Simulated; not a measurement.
# Tl2Re: one candidate structure, part 3 of 3

Where does Tl2Re go from the start given, random cell with space group P4/nmm (No. 129)?

DFT PBE, scalar-relativistic, plane waves, PAW. The steps go on from the part before.

## 4. Relaxing cell and atoms

Input file input.yaml:

```yaml
crystal:
  lattice:
    - [4.887651817, 0.0, 0.0]
    - [0.0, 4.887651817, 0.0]
    - [0.0, 0.0, 3.0216125118]
  atoms:
    - { symbol: Tl, position: [0.0, 0.5, 0.5] }
    - { symbol: Tl, position: [0.5, 0.0, 0.5] }
    - { symbol: Re, position: [0.5, 0.5, 0.0] }
basis:
  ecutwfc: 420
kpoints:
  mp_grid: { grid: [10, 10, 16] }
hamiltonian:
  xc: pbe
scf:
  occupations: { method: gaussian, width: 0.1 }
output:
  forces: true
  stress: true
  eigenvalues: true
relax:
  adjacent_minimum: "off"
  f_tol: 0.01
  max_steps: 80
  cell: { stress_tol: 0.05 }
```

Command:

```bash
$ dft run input.yaml --threads 1 --pin off --max-ram 2560MiB --backend cpu --events-out ev --progress --plain --runs-dir out
```

The log of the run:

```text
Warning: RAYON_NUM_THREADS=1 ignored (pool sized by the plan → 1); use --threads N
Engine: dft, aarch64-unknown-linux-gnu
Pseudopotentials: kind: paw
Pseudopotential: Tl, paw, valence charge 13, recommended cutoff 420 eV (normal), Tl.paw
Pseudopotential: Re, paw, valence charge 15, recommended cutoff 420 eV (normal), Re.paw
Functional definition: PBE
  parameter kappa = 0.804
  parameter beta = 0.06672455060314922
  exchange = pbe_x(kappa = kappa, mu = beta*pi^2/3)
  correlation = pbe_c(beta = beta)
Crystal: 3 atoms, lattice volume = 72.184 Å³
Basis set: ecut = 420 eV, 1383 PW (Γ), exchange–correlation on 72×72×48 points (8 copies of the dense FFT grid, shifted against one another)
Bands: 25, of which v1, the nominal top of the filled ones, is band 21 counted from 1 (20 counted from 0)
Symmetry: 16 space group operations
Space group: P4/mmm (ITA 123), of the structure as read, at distance tolerance 4.2e-5 Å
k-points: 189 of 1600
Non-local potential: Tl, projectors of the file, l = 0: 2, l = 1: 2, l = 2: 2, l = 3: 1
Non-local potential: Re, projectors of the file, l = 0: 3, l = 1: 2, l = 2: 2, l = 3: 1
PAW form: soft (Blöchl's): semilocal exchange-correlation on the pseudo side does not see the compensation charge
PAW one-centre angular grid: Tl, 590 points (default); XC on 64 Gauss nodes
PAW one-centre angular grid: Re, 590 points (default); XC on 64 Gauss nodes
Initial density: superposition of atomic densities (neutral atoms: chi_scale 0, normalization atom), corrected by the library's trained network
Initial wavefunctions: pseudopotential atomic-orbital guess
Functional: x = pbe(κ = 0.804, μ = 0.2195149727645171), c = pbe(β = 0.06672455060314922)
SCF iter   1: F=—  HF=-33753.840864 eV  |F-HF|=—  |Δ(HF+E_count)|=         —  Δρ=6.38e-3  dr2=2.24e-2  ethr=1.77e-3  ⟨swp⟩=5.7  Hψ=19076  notcnv=0
preconditioner: auto → LDOS  [metal: Δε(μ)=0.002 eV  Ē_g=10.902 eV  σ=0.100 eV  W_gap=0.01  n_scr=18 (ndim 8)  ℏωp=25.1 eV  f_vac=0.050  D(μ)=1.99/eV (n_scr^D=10)  β→1.0]
SCF iter   2: F=—  HF=-33753.840837 eV  |F-HF|=—  |Δ(HF+E_count)|=   2.68e-5  Δρ=2.27e-3  dr2=6.09e-3  ethr=5.46e-5  ⟨swp⟩=2.0  Hψ=10058  notcnv=0  defer=8
SCF iter   3: F=—  HF=-33753.839755 eV  |F-HF|=—  |Δ(HF+E_count)|=   1.08e-3  Δρ=4.28e-4  dr2=2.15e-4  ethr=1.48e-5  ⟨swp⟩=2.9  Hψ=8375  notcnv=0  defer=8
SCF iter   4: F=—  HF=-33753.839737 eV  |F-HF|=—  |Δ(HF+E_count)|=   1.83e-5  Δρ=1.15e-4  dr2=6.91e-6  ethr=5.25e-7  ⟨swp⟩=2.0  Hψ=7747  notcnv=0  defer=8
SCF iter   5: F=—  HF=-33753.839742 eV  |F-HF|=—  |Δ(HF+E_count)|=   5.01e-6  Δρ=1.72e-5  dr2=1.97e-7  ethr=1.68e-8  ⟨swp⟩=2.0  Hψ=7648  notcnv=0  defer=8
SCF iter   6: F=-33753.839742 eV  HF=-33753.839742 eV  |F-HF|=2.92e-9  |Δ(HF+E_count)|=   4.39e-7  Δρ=3.60e-6  dr2=1.28e-8  ethr=2.44e-10  ⟨swp⟩=6.4  Hψ=20259  notcnv=0
SCF 1 converged in 6 iterations: F = -33753.839742 eV  dr2 = 1.28e-8
relax step   1: F+E_penalty+E_count = -33753.83974244 eV  Δ(F+E_penalty+E_count) = +0.000e0 eV  max|allowed force component| = 4.470e-29 eV/Å  Δτ_max = 0.0000 Å  P = +0.157 GPa  Ω = 72.184 Å³  (6 SCF iters, dr2 threshold 1.00e-7 eV, accepted)
Crystal: 3 atoms, lattice volume = 72.488 Å³
Initial density: handed on by an earlier stage of this run
Initial wavefunctions: those handed on with the density
iter 1 solved again at ethr=1.40e-6 eV; its pass at ethr=3.10e-3 eV (dr2=5.74e-4 eV) is discarded
SCF iter   1: F=—  HF=-33753.840036 eV  |F-HF|=—  |Δ(HF+E_count)|=         —  Δρ=6.08e-4  dr2=4.66e-4  ethr=1.40e-6  ⟨swp⟩=2.5  Hψ=23883  notcnv=0
preconditioner: auto → LDOS  [metal: Δε(μ)=0.025 eV  Ē_g=10.896 eV  σ=0.100 eV  W_gap=0.14  n_scr=18 (ndim 8)  ℏωp=25.1 eV  f_vac=0.061  D(μ)=2.07/eV (n_scr^D=10)  β→1.0]
SCF iter   2: F=—  HF=-33753.839979 eV  |F-HF|=—  |Δ(HF+E_count)|=   5.75e-5  Δρ=2.88e-4  dr2=1.40e-4  ethr=1.14e-6  ⟨swp⟩=2.7  Hψ=7969  notcnv=0
SCF iter   3: F=—  HF=-33753.839959 eV  |F-HF|=—  |Δ(HF+E_count)|=   1.91e-5  Δρ=5.83e-5  dr2=5.69e-6  ethr=3.42e-7  ⟨swp⟩=2.1  Hψ=5993  notcnv=0
SCF iter   4: F=-33753.839958 eV  HF=-33753.839959 eV  |F-HF|=1.03e-7  |Δ(HF+E_count)|=   8.45e-7  Δρ=1.04e-5  dr2=1.27e-7  ethr=4.27e-10  ⟨swp⟩=3.9  Hψ=19570  notcnv=0
SCF 2 converged in 4 iterations: F = -33753.839958 eV  dr2 = 1.27e-7
relax step   2: F+E_penalty+E_count = -33753.83995849 eV  Δ(F+E_penalty+E_count) = -2.160e-4 eV  max|allowed force component| = 8.940e-30 eV/Å  Δτ_max = 0.0000 Å  P = -0.109 GPa  Ω = 72.488 Å³  energy of the carried Pulay correction = -1.348e-4 eV  (4 SCF iters, dr2 threshold 1.75e-7 eV, accepted)
Crystal: 3 atoms, lattice volume = 72.360 Å³
Basis set: ecut = 420 eV, 1375 PW (Γ), exchange–correlation on 72×72×48 points (8 copies of the dense FFT grid, shifted against one another)
iter 1 solved again at ethr=1.15e-7 eV; its pass at ethr=3.10e-3 eV (dr2=4.70e-5 eV) is discarded
SCF iter   1: F=—  HF=-33753.839983 eV  |F-HF|=—  |Δ(HF+E_count)|=         —  Δρ=2.04e-4  dr2=4.02e-5  ethr=1.15e-7  ⟨swp⟩=3.0  Hψ=27563  notcnv=0
preconditioner: auto → LDOS  [metal: Δε(μ)=0.019 eV  Ē_g=10.899 eV  σ=0.100 eV  W_gap=0.10  n_scr=18 (ndim 8)  ℏωp=25.1 eV  f_vac=0.060  D(μ)=2.09/eV (n_scr^D=10)  β→1.0]
SCF iter   2: F=—  HF=-33753.839982 eV  |F-HF|=—  |Δ(HF+E_count)|=   1.16e-6  Δρ=8.74e-5  dr2=1.82e-5  ethr=9.80e-8  ⟨swp⟩=2.0  Hψ=5956  notcnv=0
SCF iter   3: F=—  HF=-33753.839978 eV  |F-HF|=—  |Δ(HF+E_count)|=   3.34e-6  Δρ=1.65e-5  dr2=1.47e-7  ethr=4.43e-8  ⟨swp⟩=2.0  Hψ=5581  notcnv=0
SCF iter   4: F=-33753.839978 eV  HF=-33753.839978 eV  |F-HF|=3.37e-8  |Δ(HF+E_count)|=   1.68e-8  Δρ=6.90e-6  dr2=4.15e-8  ethr=2.12e-10  ⟨swp⟩=5.2  Hψ=19008  notcnv=0
SCF 3 converged in 4 iterations: F = -33753.839978 eV  dr2 = 4.15e-8
relax step   3: F+E_penalty+E_count = -33753.83997825 eV  Δ(F+E_penalty+E_count) = -1.976e-5 eV  max|allowed force component| = 6.416e-29 eV/Å  Δτ_max = 0.0000 Å  P = +0.137 GPa  Ω = 72.360 Å³  energy of the carried Pulay correction = -7.578e-5 eV  (4 SCF iters, dr2 threshold 8.68e-8 eV, rejected (line search))
Crystal: 3 atoms, lattice volume = 72.425 Å³
iter 1 solved again at ethr=4.11e-8 eV; its pass at ethr=3.10e-3 eV (dr2=1.69e-5 eV) is discarded
SCF iter   1: F=—  HF=-33753.840022 eV  |F-HF|=—  |Δ(HF+E_count)|=         —  Δρ=1.29e-4  dr2=1.26e-5  ethr=4.11e-8  ⟨swp⟩=3.0  Hψ=27538  notcnv=0
preconditioner: auto → LDOS  [metal: Δε(μ)=0.022 eV  Ē_g=10.894 eV  σ=0.100 eV  W_gap=0.13  n_scr=18 (ndim 8)  ℏωp=25.1 eV  f_vac=0.061  D(μ)=2.08/eV (n_scr^D=10)  β→1.0]
SCF iter   2: F=—  HF=-33753.840026 eV  |F-HF|=—  |Δ(HF+E_count)|=   4.32e-6  Δρ=4.81e-5  dr2=5.56e-6  ethr=3.07e-8  ⟨swp⟩=2.0  Hψ=5956  notcnv=0
SCF iter   3: F=—  HF=-33753.840027 eV  |F-HF|=—  |Δ(HF+E_count)|=   8.25e-7  Δρ=9.79e-6  dr2=6.26e-8  ethr=1.36e-8  ⟨swp⟩=2.0  Hψ=5628  notcnv=0
SCF iter   4: F=—  HF=-33753.840025 eV  |F-HF|=—  |Δ(HF+E_count)|=   1.97e-6  Δρ=3.87e-6  dr2=1.30e-8  ethr=1.53e-10  ⟨swp⟩=2.0  Hψ=8384  notcnv=0
SCF iter   5: F=—  HF=-33753.840025 eV  |F-HF|=—  |Δ(HF+E_count)|=   3.27e-9  Δρ=7.42e-7  dr2=4.79e-10  ethr=3.17e-11  ⟨swp⟩=2.2  Hψ=6279  notcnv=0
SCF iter   6: F=-33753.840025 eV  HF=-33753.840025 eV  |F-HF|=1.46e-11  |Δ(HF+E_count)|=    0.00e0  Δρ=1.51e-7  dr2=1.56e-11  ethr=1.00e-12  ⟨swp⟩=4.3  Hψ=25322  notcnv=0
SCF 4 converged in 6 iterations: F = -33753.840025 eV  dr2 = 1.56e-11
relax step   4: F+E_penalty+E_count = -33753.84002521 eV  Δ(F+E_penalty+E_count) = -6.672e-5 eV  max|allowed force component| = 1.220e-28 eV/Å  Δτ_max = 0.0000 Å  P = -0.001 GPa  Ω = 72.425 Å³  energy of the carried Pulay correction = -1.062e-4 eV  (6 SCF iters, accepted)
Initial wavefunctions: pseudopotential atomic-orbital guess (no wavefunctions were taken with the density)
iter 1 solved again at ethr=2.82e-8 eV; its pass at ethr=3.10e-3 eV (dr2=1.16e-5 eV) is discarded
SCF iter   1: F=—  HF=-33753.840123 eV  |F-HF|=—  |Δ(HF+E_count)|=         —  Δρ=1.95e-5  dr2=1.76e-8  ethr=2.82e-8  ⟨swp⟩=4.2  Hψ=35712  notcnv=0
preconditioner: auto → LDOS  [metal: Δε(μ)=0.021 eV  Ē_g=10.894 eV  σ=0.100 eV  W_gap=0.12  n_scr=18 (ndim 8)  ℏωp=25.1 eV  f_vac=0.060  D(μ)=2.07/eV (n_scr^D=10)  β→1.0]
SCF iter   2: F=—  HF=-33753.840131 eV  |F-HF|=—  |Δ(HF+E_count)|=   7.41e-6  Δρ=2.28e-6  dr2=2.61e-9  ethr=4.29e-11  ⟨swp⟩=2.5  Hψ=9004  notcnv=0
SCF iter   3: F=—  HF=-33753.840131 eV  |F-HF|=—  |Δ(HF+E_count)|=   1.56e-9  Δρ=7.91e-7  dr2=4.27e-10  ethr=6.36e-12  ⟨swp⟩=2.0  Hψ=7838  notcnv=0
SCF iter   4: F=-33753.840131 eV  HF=-33753.840131 eV  |F-HF|=4.37e-11  |Δ(HF+E_count)|=  4.37e-10  Δρ=1.43e-7  dr2=1.07e-11  ethr=1.00e-12  ⟨swp⟩=5.0  Hψ=24467  notcnv=0
SCF 5 converged in 4 iterations: F = -33753.840131 eV  dr2 = 1.07e-11
relax step   5: F+E_penalty+E_count = -33753.84013070 eV  Δ(F+E_penalty+E_count) = -1.055e-4 eV  max|allowed force component| = 6.942e-29 eV/Å  Δτ_max = 0.0000 Å  P = -0.001 GPa  Ω = 72.425 Å³  stress off target by 2.20e-3 GPa  SCF on the basis re-selected at this cell (its energy is not comparable with the rows above)  (4 SCF iters)
basis re-selected at this cell: Δ(F+E_penalty+E_count) = -1.055e-4 eV, ΔP = -0.000 GPa vs the last step (what re-selecting the basis moved, of the pressure what is left beyond the Pulay correction that the steps carried, after the strain that the cell walked since its last selection, with what the two solves' SCF thresholds leave and, on support functions, any second-order correction that the steps lacked; it is no measure of the basis error at this ecutwfc). This SCF's stress stands 2.20e-3 GPa from its target on what of the cell is left free (relax.cell.stress_tol is 5.00e-2 GPa) and its largest allowed force component is 6.94e-29 eV/Å (relax.f_tol is 1.00e-2 eV/Å): within both
SCF converged after 4 iterations
Free energy (F): -33753.840131 eV
Harris-Foulkes:  -33753.840131 eV  (|F-HF|=4.37e-11)
Internal energy: -33753.829757 eV  (E = F + TS)
E sigma→0 (E₀):  -33753.834944 eV
Entropy (-TS):   -0.010374 eV (-3.458 meV/atom)
Fermi energy:    13.275330 eV
--- Per-component energies (eV) ---
  E_band       = -151.065544
  E_kinetic    = 1210.691960
  E_local      = -3268.852140  (includes V_loc(G=0)·N_el)
  E_nonlocal   = 686.009471
  E_hartree    = 1251.847147
  E_xc         = -861.280973
  E_vxc        = -583.971146  (∫ρ·V_xc dr)
  E_paw        = -28994.168173  (= ΣΔE_a)
  E_vpaw       = -698.638151  (= ΣTr[D̂ρ^β])
  E_aug_tail   = -0.000007  (compensation charges beyond the density's cutoff)
  E_ewald      = -3778.077040
  E_smearing   = -0.010374  (= −TS)
  E_closure    = 0.000000  (closes the sum)
  Σ components = -33753.840131   (vs F -33753.840131, Δ=0.00e0)
--- Forces (eV/Å), atoms counted from 1 ---
  atom   1  Tl    -0.00000000    -0.00000000     0.00000000
  atom   2  Tl    -0.00000000    -0.00000000    -0.00000000
  atom   3  Re    -0.00000000    -0.00000000    -0.00000000
  max |Σ_I F_I| component: 4.35e-28 eV/Å
--- Stress (GPa, compression-positive) ---
       -0.000647       0.000000      -0.000000
        0.000000      -0.000647      -0.000000
       -0.000000      -0.000000      -0.002201
  P = ⅓ Tr σ = -0.0012 GPa (-0.012 kbar)
--- Band table (eV; the first three rows and the last of 189) ---
  k-point 0: bands = ["-66.5726", "-28.4597", "-28.4597", "-28.4224", "0.6368", "0.7529", "0.9472", "1.0205", "1.5363", "1.6234", "1.6234", "1.8051", "1.8051", "1.8667", "2.8171", "6.6265", "10.3894", "11.2217", "11.2217", "12.4143", "13.8970", "13.8970", "15.3385", "16.2830", "17.0441"]
  k-point 1: bands = ["-66.5722", "-28.4588", "-28.4588", "-28.4326", "0.6846", "0.8066", "0.9635", "1.0271", "1.5411", "1.6005", "1.6005", "1.7842", "1.7842", "1.8685", "2.8814", "6.6763", "10.4916", "11.1581", "11.1581", "12.4170", "13.9348", "13.9348", "15.2905", "16.2501", "17.2229"]
  k-point 2: bands = ["-66.5710", "-28.4615", "-28.4562", "-28.4562", "0.8171", "0.9605", "1.0086", "1.0458", "1.5358", "1.5358", "1.5551", "1.7255", "1.7255", "1.8735", "3.0818", "6.8296", "10.7857", "10.9711", "10.9711", "12.4247", "14.0901", "14.0901", "15.1421", "16.0952", "17.7105"]
  k-point 188: bands = ["-66.5613", "-28.6820", "-28.4339", "-28.4339", "0.7876", "1.0220", "1.0920", "1.2509", "1.2509", "1.3538", "1.4646", "1.4646", "2.1291", "2.1291", "7.9262", "7.9262", "11.5374", "11.5374", "11.6649", "12.5370", "13.1986", "13.2328", "13.2658", "14.9111", "14.9111"]
--- Relaxed structure (4 steps of the walk, 3 accepted, 1 SCFs on fresh bases) ---
  F+E_penalty+E_count = -33753.84013070 eV   max|allowed force component| = 6.942e-29 eV/Å   (the final SCF, on the basis selected at the relaxed cell)
  cell:  # Å, volume = 72.4255 Å³
    - [4.902234196457956, -1.1303969751831282e-34, 0.0]
    - [-1.1303969751831282e-34, 4.902234196457956, 0.0]
    - [0.0, 0.0, 3.013722362447377]
  atoms:
    - { symbol: Tl, position: [2.048783930606119e-37, 0.49999999999999994, 0.5] }
    - { symbol: Tl, position: [0.49999999999999994, -2.129452605789881e-40, 0.5] }
    - { symbol: Re, position: [0.49999999999999994, 0.49999999999999994, 0.0] }
```

Run time: 83 s. Hardware: 1 thread of Arm Neoverse V2, shared host; peak memory 0.54 GiB.

Relaxation path:

| step | energy from step 1 (eV/cell) | largest force component (eV/Å) | pressure (GPa) | volume (Å³) |
| --- | --- | --- | --- | --- |
| 1 | 0.0000 | 0.0000 | 0.16 | 72.18 |
| 2 | -0.0002 | 0.0000 | -0.11 | 72.49 |
| 3 | -0.0002 | 0.0000 | 0.14 | 72.36 |
| 4 | -0.0003 | 0.0000 | 0.00 | 72.43 |
| 5 | -0.0004 | 0.0000 | 0.00 | 72.43 |

Step 1 is the start. Step 5 repeats the geometry before it on a plane-wave basis chosen anew for that cell, so its energy need not be comparable with the rows above. Step 3 was tried and not accepted.

|  | before | after | change |
| --- | --- | --- | --- |
| a (Å) | 4.888 | 4.902 | +0.3 % |
| b (Å) | 4.888 | 4.902 | +0.3 % |
| c (Å) | 3.022 | 3.014 | -0.3 % |
| volume (Å³/atom) | 24.06 | 24.14 | +0.3 % |
| shortest distance (Å) | 2.873 | 2.877 | +0.1 % |
| space group (0.01 Å) | P4/mmm | P4/mmm | same |

Forces and stress were held to the start's 16 operations: a distortion of lower symmetry was not tested.

## 5. Changed: mp_grid.grid [12, 12, 20]

Input file input.yaml:

```yaml
crystal:
  lattice:
    - [4.9022341965, 0.0, 0.0]
    - [0.0, 4.9022341965, 0.0]
    - [0.0, 0.0, 3.0137223624]
  atoms:
    - { symbol: Tl, position: [0.0, 0.5, 0.5] }
    - { symbol: Tl, position: [0.5, 0.0, 0.5] }
    - { symbol: Re, position: [0.5, 0.5, 0.0] }
basis:
  ecutwfc: 420
kpoints:
  mp_grid: { grid: [12, 12, 20] }
hamiltonian:
  xc: pbe
scf:
  occupations: { method: gaussian, width: 0.1 }
output:
  forces: true
  eigenvalues: true
  stress: true
```

Command:

```bash
$ dft run input.yaml --threads 1 --pin off --max-ram 2560MiB --backend cpu --events-out ev --progress --plain --runs-dir out
```

The log of the run, shortened:

```text
Warning: RAYON_NUM_THREADS=1 ignored (pool sized by the plan → 1); use --threads N
[...]
Pseudopotentials: kind: paw
Pseudopotential: Tl, paw, valence charge 13, recommended cutoff 420 eV (normal), Tl.paw
Pseudopotential: Re, paw, valence charge 15, recommended cutoff 420 eV (normal), Re.paw
Functional definition: PBE
[...]
Crystal: 3 atoms, lattice volume = 72.425 Å³
[...]
Fermi energy:    13.282722 eV
[...]
--- Forces (eV/Å), atoms counted from 1 ---
  atom   1  Tl     0.00000000     0.00000000     0.00000000
  atom   2  Tl     0.00000000    -0.00000000     0.00000000
  atom   3  Re     0.00000000     0.00000000     0.00000000
[...]
--- Stress (GPa, compression-positive) ---
       -0.010842       0.000000       0.000000
        0.000000      -0.010842       0.000000
        0.000000       0.000000       0.061271
  P = ⅓ Tr σ = 0.0132 GPa (0.132 kbar)
--- Band table (eV; the first three rows and the last of 308) ---
[... band rows left out ...]
[...]
```

It took 23 s on 1 thread of Arm Neoverse V2, shared host; peak memory 0.64 GiB.

```
    run     ending  energy change  pressure (GPa)  gap (eV)  force (eV/Å)  cycles  time
 step 4  converged              0             0.0      0.00          0.00       -  83 s
variant  converged  +0.6 meV/atom             0.0      0.00          0.00       6  23 s
```

Changing the k-point mesh moves the energy by +0.6 meV/atom. Sampling errors of the energy have no fixed sign.

## 6. Results

This closing draws on all 3 parts. Changes of volume or cell count from the first structure of part 1.

Formation energies count from the elements, computed with the same settings in runs not shown here.

| quantity | value |
| --- | --- |
| cell | a = 4.902 Å, b = 4.902 Å, c = 3.014 Å, α = 90.00°, β = 90.00°, γ = 90.00° |
| space group | P4/mmm (No. 123) |
| volume | 24.14 Å³/atom |
| gap on the mesh | none (metal) |
| formation energy from the elements | +0.848 eV/atom |

In words: The structure ended in another space group than at the start: P4/nmm to P4/mmm. The formation energy of +0.85 eV/atom is positive, so the elements lie lower than this structure; another structure of the compound can lie lower. Spin-orbit coupling is left out for Re, Tl.
